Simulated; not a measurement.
# Filling a jellium sphere with rs = 2.2 bohr: electrons 13 to 16

Aim: add electrons one at a time to a jellium sphere with rs = 2.2 bohr, try the lowest free levels for each, keep the configuration of least energy, and see where shells close. The background charge grows with the count, so each cluster is neutral; its cation and anion are computed too.

Method: non-relativistic spin-polarised Kohn-Sham, LDA (Slater exchange, Perdew-Wang correlation), spherically averaged shells; computed with a radial solver, version 2.

**1. What is given**

* well: a jellium sphere with rs = 2.2 bohr
* functional: LDA (Slater exchange, Perdew-Wang correlation)
* levels: named by radial order: 1s, 1p, 1d, 2s, 1f and so on
* units: hartree and bohr; summary energies in eV
* configuration carried in: 1s2 1p6 1d(up 4, down 0) (N = 12, energy -0.196543)

**2. N = 13**

Next run: add 1d up. Settings:

```ini
kind = jellium
xc = PW
rs = 2.2  # bohr
electrons = 13
background = 13  # e
configuration = 1s2 1p6 1d(up 5, down 0)
```

Run with:

```sh
> python run_model.py task.json out
```

task.json names the series; the program runs every candidate in turn, and a move starts from the lowest state found so far. In the records, mag is the spin moment and err the last SCF error.

Results of the run (chosen fields of its result record, rounded):

```text
{
  "status": "converged",
  "energy_total [hartree]": -0.229370623,
  "energy_kinetic [hartree]": 2.367372,
  "energy_external [hartree]": -37.12651,
  "energy_hartree [hartree]": 17.68867,
  "energy_xc [hartree]": -2.760927,
  "energy_background [hartree]": 19.60202,
  "orbitals [level, occupation, hartree, mean radius in bohr]": [
    ["1s up", 1, -0.392185, 3.27703],
    ["1p up", 3, -0.272036, 4.12686],
    ["1d up", 5, -0.138914, 4.95878],
    ["1s down", 1, -0.366523, 3.15491],
    ["1p down", 3, -0.237621, 4.09615]
  ],
  "r2_mean [bohr^2]": 20.74331,
  "mag [bohr magneton]": 5,
  "err": 5.1e-11,
  "spill_out [electrons]": 3.299897
}
```

Next run: add 2s up. Changed: configuration = 1s2 1p6 1d(up 4, down 0) 2s(up 1, down 0).

Result:

```text
{
  "status": "converged",
  "energy_total [hartree]": -0.208072429,
  "energy_kinetic [hartree]": 2.325641,
  "energy_external [hartree]": -36.98968,
  "energy_hartree [hartree]": 17.57732,
  "energy_xc [hartree]": -2.723366,
  "energy_background [hartree]": 19.60202,
  "orbitals [level, occupation, hartree, mean radius in bohr]": [
    ["1s up", 1, -0.398869, 3.2925],
    ["1p up", 3, -0.279807, 4.13513],
    ["1d up", 4, -0.147128, 4.95332],
    ["2s up", 1, -0.124879, 5.03574],
    ["1s down", 1, -0.367474, 3.27364],
    ["1p down", 3, -0.247039, 4.1237]
  ],
  "r2_mean [bohr^2]": 21.22557,
  "mag [bohr magneton]": 5,
  "err": 9.5e-11,
  "spill_out [electrons]": 3.480663
}
```

Next run: add 1d down. Changed: configuration = 1s2 1p6 1d(up 4, down 1).

Result:

```text
{
  "status": "converged",
  "energy_total [hartree]": -0.20120193,
  "energy_kinetic [hartree]": 2.357369,
  "energy_external [hartree]": -37.09191,
  "energy_hartree [hartree]": 17.65799,
  "energy_xc [hartree]": -2.72667,
  "energy_background [hartree]": 19.60202,
  "orbitals [level, occupation, hartree, mean radius in bohr]": [
    ["1s up", 1, -0.390443, 3.25324],
    ["1p up", 3, -0.268631, 4.118],
    ["1d up", 4, -0.135058, 4.96872],
    ["1s down", 1, -0.375078, 3.18204],
    ["1p down", 3, -0.248178, 4.10168],
    ["1d down", 1, -0.114097, 5.03737]
  ],
  "r2_mean [bohr^2]": 20.8563,
  "mag [bohr magneton]": 3,
  "err": 9.8e-10,
  "spill_out [electrons]": 3.323592
}
```

Next run: move 1d up to 2s up: the same state as a run above.

Next run: move 1d up to 1d down: the same state as a run above.

The cation, at the same background. Changed: electrons = 12, configuration = 1s2 1p6 1d(up 4, down 0).

Result:

```text
{
  "status": "converged",
  "energy_total [hartree]": -0.0155942809,
  "energy_kinetic [hartree]": 2.262125,
  "energy_external [hartree]": -34.97263,
  "energy_hartree [hartree]": 15.66487,
  "energy_xc [hartree]": -2.571979,
  "energy_background [hartree]": 19.60202,
  "orbitals [level, occupation, hartree, mean radius in bohr]": [
    ["1s up", 1, -0.553105, 3.23739],
    ["1p up", 3, -0.429854, 4.03999],
    ["1d up", 4, -0.290436, 4.76538],
    ["1s down", 1, -0.530322, 3.13723],
    ["1p down", 3, -0.399603, 4.01261]
  ],
  "r2_mean [bohr^2]": 19.0394,
  "mag [bohr magneton]": 4,
  "err": 6.6e-10,
  "spill_out [electrons]": 2.554254
}
```

The anion, at the same background (1s2 1p6 1d(up 5, down 0) 2s(up 1, down 0)): an occupied level came out unbound, so its energy isn't used.

| candidate | configuration | above the lowest (eV) |
| --- | --- | --- |
| add 1d up | 1s2 1p6 1d(up 5, down 0) | lowest |
| add 2s up | 1s2 1p6 1d(up 4, down 0) 2s(up 1, down 0) | 0.580 |
| add 1d down | 1s2 1p6 1d(up 4, down 1) | 0.767 |
| move 1d up to 2s up | 1s2 1p6 1d(up 4, down 0) 2s(up 1, down 0) | 0.580 |
| move 1d up to 1d down | 1s2 1p6 1d(up 4, down 1) | 0.767 |

The series goes on from 1s2 1p6 1d(up 5, down 0).

**3. N = 14**

Next run: add 2s up. Settings:

```ini
kind = jellium
xc = PW
rs = 2.2  # bohr
electrons = 14
background = 14  # e
configuration = 1s2 1p6 1d(up 5, down 0) 2s(up 1, down 0)
```

Results of the run (chosen fields of its result record, rounded):

```text
{
  "status": "converged",
  "energy_total [hartree]": -0.252542068,
  "energy_kinetic [hartree]": 2.529874,
  "energy_external [hartree]": -42.02669,
  "energy_hartree [hartree]": 20.03773,
  "energy_xc [hartree]": -2.972459,
  "energy_background [hartree]": 22.179,
  "orbitals [level, occupation, hartree, mean radius in bohr]": [
    ["1s up", 1, -0.402642, 3.34699],
    ["1p up", 3, -0.287369, 4.18457],
    ["1d up", 5, -0.157571, 4.9673],
    ["2s up", 1, -0.132688, 4.95235],
    ["1s down", 1, -0.366441, 3.31494],
    ["1p down", 3, -0.248997, 4.17522]
  ],
  "r2_mean [bohr^2]": 21.81082,
  "mag [bohr magneton]": 6,
  "err": 8.8e-11,
  "spill_out [electrons]": 3.603096
}
```

Next run: add 1d down. Changed: configuration = 1s2 1p6 1d(up 5, down 1).

Result:

```text
{
  "status": "converged",
  "energy_total [hartree]": -0.242599854,
  "energy_kinetic [hartree]": 2.556055,
  "energy_external [hartree]": -42.11742,
  "energy_hartree [hartree]": 20.10991,
  "energy_xc [hartree]": -2.970143,
  "energy_background [hartree]": 22.179,
  "orbitals [level, occupation, hartree, mean radius in bohr]": [
    ["1s up", 1, -0.395659, 3.3048],
    ["1p up", 3, -0.277557, 4.16573],
    ["1d up", 5, -0.146765, 4.97845],
    ["1s down", 1, -0.375775, 3.21222],
    ["1p down", 3, -0.251317, 4.14717],
    ["1d down", 1, -0.119982, 5.06188]
  ],
  "r2_mean [bohr^2]": 21.52122,
  "mag [bohr magneton]": 4,
  "err": 5.6e-11,
  "spill_out [electrons]": 3.452941
}
```

Next run: add 2s down. Changed: configuration = 1s2 1p6 1d(up 5, down 0) 2s(up 0, down 1).

Result:

```text
{
  "status": "converged",
  "energy_total [hartree]": -0.232898619,
  "energy_kinetic [hartree]": 2.527959,
  "energy_external [hartree]": -42.00336,
  "energy_hartree [hartree]": 20.01517,
  "energy_xc [hartree]": -2.951668,
  "energy_background [hartree]": 22.179,
  "orbitals [level, occupation, hartree, mean radius in bohr]": [
    ["1s up", 1, -0.396234, 3.41578],
    ["1p up", 3, -0.285289, 4.19015],
    ["1d up", 5, -0.155721, 4.95251],
    ["1s down", 1, -0.378951, 3.22908],
    ["1p down", 3, -0.255775, 4.16559],
    ["2s down", 1, -0.115499, 5.15051]
  ],
  "r2_mean [bohr^2]": 21.89995,
  "mag [bohr magneton]": 4,
  "err": 8.3e-11,
  "spill_out [electrons]": 3.603136
}
```

Next run: move 2s up to 1d down: the same state as a run above.

Next run: move 2s up to 2s down: the same state as a run above.

The cation, at the same background. Changed: electrons = 13, configuration = 1s2 1p6 1d(up 5, down 0).

Result:

```text
{
  "status": "converged",
  "energy_total [hartree]": -0.0517028965,
  "energy_kinetic [hartree]": 2.467893,
  "energy_external [hartree]": -39.86813,
  "energy_hartree [hartree]": 17.98609,
  "energy_xc [hartree]": -2.81656,
  "energy_background [hartree]": 22.179,
  "orbitals [level, occupation, hartree, mean radius in bohr]": [
    ["1s up", 1, -0.556106, 3.29065],
    ["1p up", 3, -0.436778, 4.09302],
    ["1d up", 5, -0.300799, 4.79815],
    ["1s down", 1, -0.528751, 3.16913],
    ["1p down", 3, -0.400737, 4.06323]
  ],
  "r2_mean [bohr^2]": 19.82426,
  "mag [bohr magneton]": 5,
  "err": 3.5e-11,
  "spill_out [electrons]": 2.693434
}
```

The anion, at the same background (1s2 1p6 1d(up 5, down 1) 2s(up 1, down 0)): an occupied level came out unbound, so its energy isn't used.

| candidate | configuration | above the lowest (eV) |
| --- | --- | --- |
| add 2s up | 1s2 1p6 1d(up 5, down 0) 2s(up 1, down 0) | lowest |
| add 1d down | 1s2 1p6 1d(up 5, down 1) | 0.271 |
| add 2s down | 1s2 1p6 1d(up 5, down 0) 2s(up 0, down 1) | 0.535 |
| move 2s up to 1d down | 1s2 1p6 1d(up 5, down 1) | 0.271 |
| move 2s up to 2s down | 1s2 1p6 1d(up 5, down 0) 2s(up 0, down 1) | 0.535 |

Kept: 1s2 1p6 1d(up 5, down 0) 2s(up 1, down 0).

**4. 15 electrons**

Next run: add 1d down. Settings:

```ini
kind = jellium
xc = PW
rs = 2.2  # bohr
electrons = 15
background = 15  # e
configuration = 1s2 1p6 1d(up 5, down 1) 2s(up 1, down 0)
```

Results of the run (chosen fields of its result record, rounded):

```text
{
  "status": "converged",
  "energy_total [hartree]": -0.273889459,
  "energy_kinetic [hartree]": 2.715962,
  "energy_external [hartree]": -47.2883,
  "energy_hartree [hartree]": 22.59996,
  "energy_xc [hartree]": -3.18324,
  "energy_background [hartree]": 24.88174,
  "orbitals [level, occupation, hartree, mean radius in bohr]": [
    ["1s up", 1, -0.403871, 3.37731],
    ["1p up", 3, -0.290697, 4.22814],
    ["1d up", 5, -0.163465, 4.99844],
    ["2s up", 1, -0.139021, 4.90286],
    ["1s down", 1, -0.373716, 3.37858],
    ["1p down", 3, -0.260568, 4.2293],
    ["1d down", 1, -0.133728, 5.06587]
  ],
  "r2_mean [bohr^2]": 22.49317,
  "mag [bohr magneton]": 5,
  "err": 1.8e-09,
  "spill_out [electrons]": 3.737292
}
```

Next run: add 2s down. Changed: configuration = 1s2 1p6 1d(up 5, down 0) 2s2.

Result:

```text
{
  "status": "converged",
  "energy_total [hartree]": -0.25149313,
  "energy_kinetic [hartree]": 2.681193,
  "energy_external [hartree]": -47.13919,
  "energy_hartree [hartree]": 22.48331,
  "energy_xc [hartree]": -3.158543,
  "energy_background [hartree]": 24.88174,
  "orbitals [level, occupation, hartree, mean radius in bohr]": [
    ["1s up", 1, -0.406286, 3.49091],
    ["1p up", 3, -0.300025, 4.25145],
    ["1d up", 5, -0.173939, 4.97271],
    ["2s up", 1, -0.136301, 4.97798],
    ["1s down", 1, -0.378771, 3.39293],
    ["1p down", 3, -0.266574, 4.24501],
    ["2s down", 1, -0.117938, 5.18435]
  ],
  "r2_mean [bohr^2]": 22.9443,
  "mag [bohr magneton]": 5,
  "err": 1.6e-10,
  "spill_out [electrons]": 3.915971
}
```

Next run: add 2p up. Changed: configuration = 1s2 1p6 1d(up 5, down 0) 2s(up 1, down 0) 2p(up 1, down 0).

Result:

```text
{
  "status": "converged",
  "energy_total [hartree]": -0.181962868,
  "energy_kinetic [hartree]": 2.708671,
  "energy_external [hartree]": -46.81,
  "energy_hartree [hartree]": 22.17743,
  "energy_xc [hartree]": -3.139799,
  "energy_background [hartree]": 24.88174,
  "orbitals [level, occupation, hartree, mean radius in bohr]": [
    ["1s up", 1, -0.435658, 3.38926],
    ["1p up", 3, -0.323125, 4.20049],
    ["1d up", 5, -0.194061, 4.93454],
    ["2s up", 1, -0.164094, 4.82973],
    ["2p up", 1, -0.0625288, 7.3132],
    ["1s down", 1, -0.395178, 3.3798],
    ["1p down", 3, -0.282009, 4.20047]
  ],
  "r2_mean [bohr^2]": 24.37822,
  "mag [bohr magneton]": 7,
  "err": 8.1e-10,
  "spill_out [electrons]": 4.009319
}
```

Next run: move 1d down to 2s down: the same state as a run above.

Next run: move 2s up to 1d down. Changed: configuration = 1s2 1p6 1d(up 5, down 2).

Result:

```text
{
  "status": "converged",
  "energy_total [hartree]": -0.271634471,
  "energy_kinetic [hartree]": 2.739503,
  "energy_external [hartree]": -47.37939,
  "energy_hartree [hartree]": 22.67438,
  "energy_xc [hartree]": -3.187869,
  "energy_background [hartree]": 24.88174,
  "orbitals [level, occupation, hartree, mean radius in bohr]": [
    ["1s up", 1, -0.39726, 3.33269],
    ["1p up", 3, -0.28118, 4.20826],
    ["1d up", 5, -0.152915, 5.0084],
    ["1s down", 1, -0.38286, 3.26619],
    ["1p down", 3, -0.262397, 4.19752],
    ["1d down", 2, -0.13387, 5.06589]
  ],
  "r2_mean [bohr^2]": 22.2356,
  "mag [bohr magneton]": 3,
  "err": 7.2e-11,
  "spill_out [electrons]": 3.589237
}
```

Next run: move 2s up to 2s down. Changed: configuration = 1s2 1p6 1d(up 5, down 1) 2s(up 0, down 1).

Result:

```text
{
  "status": "converged",
  "energy_total [hartree]": -0.259174405,
  "energy_kinetic [hartree]": 2.714748,
  "energy_external [hartree]": -47.27152,
  "energy_hartree [hartree]": 22.5838,
  "energy_xc [hartree]": -3.167942,
  "energy_background [hartree]": 24.88174,
  "orbitals [level, occupation, hartree, mean radius in bohr]": [
    ["1s up", 1, -0.396478, 3.45447],
    ["1p up", 3, -0.288008, 4.23682],
    ["1d up", 5, -0.161181, 4.98609],
    ["1s down", 1, -0.385432, 3.28719],
    ["1p down", 3, -0.266466, 4.21637],
    ["1d down", 1, -0.139027, 5.07843],
    ["2s down", 1, -0.125927, 5.04305]
  ],
  "r2_mean [bohr^2]": 22.54801,
  "mag [bohr magneton]": 3,
  "err": 1.2e-10,
  "spill_out [electrons]": 3.737948
}
```

The cation, at the same background. Changed: electrons = 14, configuration = 1s2 1p6 1d(up 5, down 0) 2s(up 1, down 0).

Result:

```text
{
  "status": "converged",
  "energy_total [hartree]": -0.0699652686,
  "energy_kinetic [hartree]": 2.635752,
  "energy_external [hartree]": -44.92445,
  "energy_hartree [hartree]": 20.3664,
  "energy_xc [hartree]": -3.029398,
  "energy_background [hartree]": 24.88174,
  "orbitals [level, occupation, hartree, mean radius in bohr]": [
    ["1s up", 1, -0.561226, 3.36792],
    ["1p up", 3, -0.447249, 4.16281],
    ["1d up", 5, -0.31562, 4.8414],
    ["2s up", 1, -0.282236, 4.5735],
    ["1s down", 1, -0.522764, 3.34557],
    ["1p down", 3, -0.407267, 4.15639]
  ],
  "r2_mean [bohr^2]": 20.85303,
  "mag [bohr magneton]": 6,
  "err": 4.8e-11,
  "spill_out [electrons]": 2.990562
}
```

The anion, at the same background. Changed: electrons = 16, configuration = 1s2 1p6 1d(up 5, down 2) 2s(up 1, down 0).

Result:

```text
{
  "status": "converged",
  "energy_total [hartree]": -0.341003861,
  "energy_kinetic [hartree]": 2.763811,
  "energy_external [hartree]": -49.44383,
  "energy_hartree [hartree]": 24.77919,
  "energy_xc [hartree]": -3.32191,
  "energy_background [hartree]": 24.88174,
  "orbitals [level, occupation, hartree, mean radius in bohr]": [
    ["1s up", 1, -0.260222, 3.37489],
    ["1p up", 3, -0.147113, 4.28385],
    ["1d up", 5, -0.0238008, 5.19632],
    ["2s up", 1, -0.00848773, 5.42661],
    ["1s down", 1, -0.237523, 3.39326],
    ["1p down", 3, -0.125502, 4.28916],
    ["1d down", 2, -0.00286298, 5.2807]
  ],
  "r2_mean [bohr^2]": 24.63806,
  "mag [bohr magneton]": 4,
  "err": 3.9e-10,
  "spill_out [electrons]": 4.587035
}
```

| candidate | configuration | above the lowest (eV) |
| --- | --- | --- |
| add 1d down | 1s2 1p6 1d(up 5, down 1) 2s(up 1, down 0) | lowest |
| add 2s down | 1s2 1p6 1d(up 5, down 0) 2s2 | 0.609 |
| add 2p up | 1s2 1p6 1d(up 5, down 0) 2s(up 1, down 0) 2p(up 1, down 0) | 2.50 |
| move 1d down to 2s down | 1s2 1p6 1d(up 5, down 0) 2s2 | 0.609 |
| move 2s up to 1d down | 1s2 1p6 1d(up 5, down 2) | 0.0614 |
| move 2s up to 2s down | 1s2 1p6 1d(up 5, down 1) 2s(up 0, down 1) | 0.400 |

The series goes on from 1s2 1p6 1d(up 5, down 1) 2s(up 1, down 0).

From the same record, its empty bound levels (hartree) and its density (bohr, e/bohr³):

```text
empty: [["1f up", -0.035263], ["2p up", -0.040013], ["2s down", -0.11123], ["1f down", -0.010854], ["2p down", -0.026189]]
r: [0.1897, 0.6664, 1.143, 1.62, 2.097, 2.573, 3.05, 3.527, 4.003, 4.48, 4.957, 5.433, 5.91, 6.387, 6.864, 7.34, 7.817, 8.294, 8.77, 9.247]
n: [0.02259, 0.02232, 0.02198, 0.02191, 0.02225, 0.02277, 0.0229, 0.022, 0.01967, 0.01606, 0.01186, 0.007953, 0.004945, 0.002933, 0.001689, 0.0009555, 0.0005331, 0.000295, 0.0001627, 8.929e-05]
```

(Continued in part 2 of 2.)
